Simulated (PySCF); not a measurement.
**C2H6AlBClN (SMILES [BH2][Al]([NH2])[C](=C)Cl) at 4 levels**

Wanted: a comparison of 4 runs (SVWN5/6-31G, B3LYP/6-31G*, MP2/pcseg-1) of C2H6AlBClN. 

The results are computed with PySCF 2.14.0.

## 1. The system as given

C2H6AlBClN has 12 atoms, charge 0, and is taken as a singlet. SMILES: `[BH2][Al]([NH2])[C](=C)Cl`. Geometry: relaxed at PBE0-D4/def2-TZVP. This is one conformer, not always the lowest.

Bond lengths: B1–Al2 2.127 Å, Al2–N3 1.765 Å, Al2–C4 1.963 Å, C4–C5 1.330 Å, C4–Cl6 1.754 Å, B1–H7 1.200 Å, B1–H8 1.199 Å, N3–H9 1.008 Å, N3–H10 1.006 Å, C5–H11 1.086 Å, C5–H12 1.086 Å. Some angles: B1–Al2–N3 123.9°, B1–Al2–C4 121.1°, N3–Al2–C4 115.1°, Al2–C4–C5 125.0°, Al2–C4–Cl6 116.9°, C5–C4–Cl6 118.1°, Al2–B1–H7 122.8°, Al2–B1–H8 122.8°, Al2–N3–H9 122.8°, Al2–N3–H10 126.8°.

## 2. Energy and gradient at SVWN5/6-31G (run 1)

The input, mol.xyz:

```xyz
12

B     -0.255000    -2.221900    -0.416400
Al     0.503100    -0.339900     0.222500
N      2.033400    -0.134700     1.077700
C     -0.490300     1.319000    -0.113200
C     -1.676100     1.390000    -0.711100
Cl     0.254800     2.812900     0.425300
H     -1.030600    -2.864500     0.235100
H      0.045200    -2.721100    -1.464800
H      2.374700     0.765300     1.378600
H      2.681500    -0.860100     1.335400
H     -2.157400     0.477700    -1.051900
H     -2.206300     2.322200    -0.883200
```

The input, job.py:

```python
from pyscf import gto, dft

system = gto.Mole()
system.atom = 'mol.xyz'
system.spin = 0
system.max_memory = 1860
system.basis = '6-31g'
system.verbose = 4
system.build()

mf = dft.RKS(system)
mf.xc = 'svwn'
mf.grids.level = 5
mf.conv_tol = 1e-10
mf.kernel()
if not mf.converged:
    mf = mf.newton().run(mf.mo_coeff, mf.mo_occ)

e_tot = mf.e_tot
print('Final energy', e_tot)
grad = mf.nuc_grad_method().kernel()
mf.analyze()
```

Run with:

```sh
$ OMP_NUM_THREADS=1 python job.py
```

The program printed:

```text
PySCF version 2.14.0

[... 114 lines left out ...]
MO #4   energy= -9.82298750326318  occ= 2
[... 13 lines left out ...]
MO #18  energy= -0.494706870386571 occ= 2
[... 13 lines left out ...]
MO #32  energy= -0.0633249770635085 occ= 0
[... 13 lines left out ...]
MO #46  energy= 0.241873616942545  occ= 0
[... 13 lines left out ...]
MO #60  energy= 0.713423222462591  occ= 0
[... 13 lines left out ...]
MO #74  energy= 1.23336674155273   occ= 0
[... 89 lines left out ...]
Dipole moment(X, Y, Z, Debye):  0.32576, -1.63355,  0.02943
```

It took 26 s on 1 thread of Intel Xeon at 2.70GHz, shared host; peak memory 0.43 GiB.

## 3. Energy and forces at B3LYP/6-31G(d) (spherical functions) (run 2)

The input, run.py:

```python
import pyscf.grad
from pyscf import gto, dft

mol = gto.M(
    atom='''
B     -0.481880    -4.198782    -0.786882
Al     0.950721    -0.642318     0.420464
N      3.842569    -0.254546     2.036558
C     -0.926533     2.492549    -0.213917
C     -3.167370     2.626719    -1.343784
Cl     0.481502     5.315611     0.803701
H     -1.947552    -5.413120     0.444275
H      0.085416    -5.142134    -2.768071
H      4.487533     1.446207     2.605176
H      5.067301    -1.625353     2.523540
H     -4.076895     0.902722    -1.987803
H     -4.169303     4.388322    -1.669006
''',
    verbose=3,
    max_memory=1860,
    unit='bohr',
    charge=0,
    basis='6-31g*',
)

calc0 = dft.RKS(mol)
calc0.xc = 'b3lyp'
calc0.grids.level = 5
calc0.conv_tol = 1e-10
calc0.kernel()
if not calc0.converged:
    calc0 = calc0.newton().run(calc0.mo_coeff, calc0.mo_occ)

etot = calc0.e_tot
print(f'total energy: {etot:.8f} hartree')
grad = calc0.Gradients().kernel()
calc0.analyze()
```

Run with:

```sh
$ OMP_NUM_THREADS=1 python run.py
```

The program printed:

```text
converged SCF energy = -862.021081742945
[... 23 lines left out ...]
MO #14  energy= -2.66294666519263  occ= 2
[... 17 lines left out ...]
MO #32  energy= -0.0317782460092877 occ= 0
[... 17 lines left out ...]
MO #50  energy= 0.403627248439625  occ= 0
[... 17 lines left out ...]
MO #68  energy= 0.842935745458259  occ= 0
[... 17 lines left out ...]
MO #86  energy= 1.44132887426214   occ= 0
[... 17 lines left out ...]
MO #104 energy= 2.73177502712563   occ= 0
[... 13 lines left out ...]
Dipole moment(X, Y, Z, Debye):  0.29638, -1.59248,  0.01457
```

It took 63 s on 1 thread of Intel Xeon at 2.70GHz, shared host; peak memory 1.1 GiB.

Run 3 isn't shown in full; the table further down has it.

## 4. Energy and forces at MP2/pcseg-1 (run 4)

The input, run.py:

```python
# [BH2][Al]([NH2])[C](=C)Cl
import pyscf.grad
from pyscf import gto, mp

mol = gto.Mole()
mol.atom = '''
B     -0.255000    -2.221900    -0.416400
Al     0.503100    -0.339900     0.222500
N      2.033400    -0.134700     1.077700
C     -0.490300     1.319000    -0.113200
C     -1.676100     1.390000    -0.711100
Cl     0.254800     2.812900     0.425300
H     -1.030600    -2.864500     0.235100
H      0.045200    -2.721100    -1.464800
H      2.374700     0.765300     1.378600
H      2.681500    -0.860100     1.335400
H     -2.157400     0.477700    -1.051900
H     -2.206300     2.322200    -0.883200
'''
mol.basis = 'pcseg-1'
mol.spin = 0
mol.max_memory = 1860
mol.verbose = 3
mol.build()

mf = mol.RHF()
mf.conv_tol = 1e-10
mf.kernel()
if not mf.converged:
    mf = mf.newton().run(mf.mo_coeff, mf.mo_occ)

pt = mp.MP2(mf, frozen=14).run()
etot = pt.e_tot
print('Final energy', etot)
grad = pt.Gradients().kernel()
mf.analyze()
```

Run with:

```sh
$ OMP_NUM_THREADS=1 python run.py
```

The program printed:

```text
converged SCF energy = -859.665522464905
[... 28 lines left out ...]
MO #17  energy= -1.00476712016218  occ= 2
[... 20 lines left out ...]
MO #38  energy= 0.195210337340105  occ= 0
[... 20 lines left out ...]
MO #59  energy= 0.770544088832349  occ= 0
[... 20 lines left out ...]
MO #80  energy= 1.30060084443103   occ= 0
[... 20 lines left out ...]
MO #101 energy= 2.35060427913021   occ= 0
[... 20 lines left out ...]
MO #122 energy= 3.75137372076167   occ= 0
[... 13 lines left out ...]
Dipole moment(X, Y, Z, Debye): -0.18209, -1.85940, -0.26549
```

Wall time 52 s (1 thread of Intel Xeon at 2.70GHz, shared host); peak memory 1.3 GiB.

## 5. Overview of the runs

```tsv
run	level	Cartesian functions	integration grid	energy (Eh)	dipole moment (D) of the reference	HOMO energy (eV)	LUMO energy (eV)	wall time
1	SVWN5/6-31G	no	5	-857.892604	1.67	-5.94	-3.55	26 s
2	B3LYP/6-31G* (spherical functions)	no	5	-862.021082	1.62	-6.81	-2.39	63 s
3	B3LYP/6-31G* (Cartesian functions)	yes	5	-862.029371	1.62	-6.81	-2.39	68 s
4	MP2/pcseg-1	no	–	-860.364616	1.89	-9.94	0.98	52 s
```

## 6. Outcome

| quantity | value |
| --- | --- |
| run 4: total energy | -860.36462 Eh |
| run 4: dipole moment (Hartree–Fock density) | 1.89 D |
| run 4: HOMO energy (Hartree–Fock orbitals) | -9.94 eV |
| run 4: LUMO energy (Hartree–Fock orbitals) | 0.98 eV |
| run 4: HOMO–LUMO gap (Hartree–Fock orbitals) | 10.92 eV |
| run 4: correlation energy (14 core orbitals frozen) | -699.1 mEh |
| run 4: largest force on an atom | 0.765 eV/Å |

Over runs 1, 2, 3 the dipole moment (its size) runs from 1.62 D (B3LYP/6-31G*) to 1.67 D (SVWN5/6-31G). The two ends differ in method and basis. Over runs 1, 2, 3 the HOMO–LUMO gap runs from 2.39 eV (SVWN5/6-31G) to 4.42 eV (B3LYP/6-31G*). Totals of different functionals can't be ranked against each other. All runs together took 3.5 min, the longest 68 s.
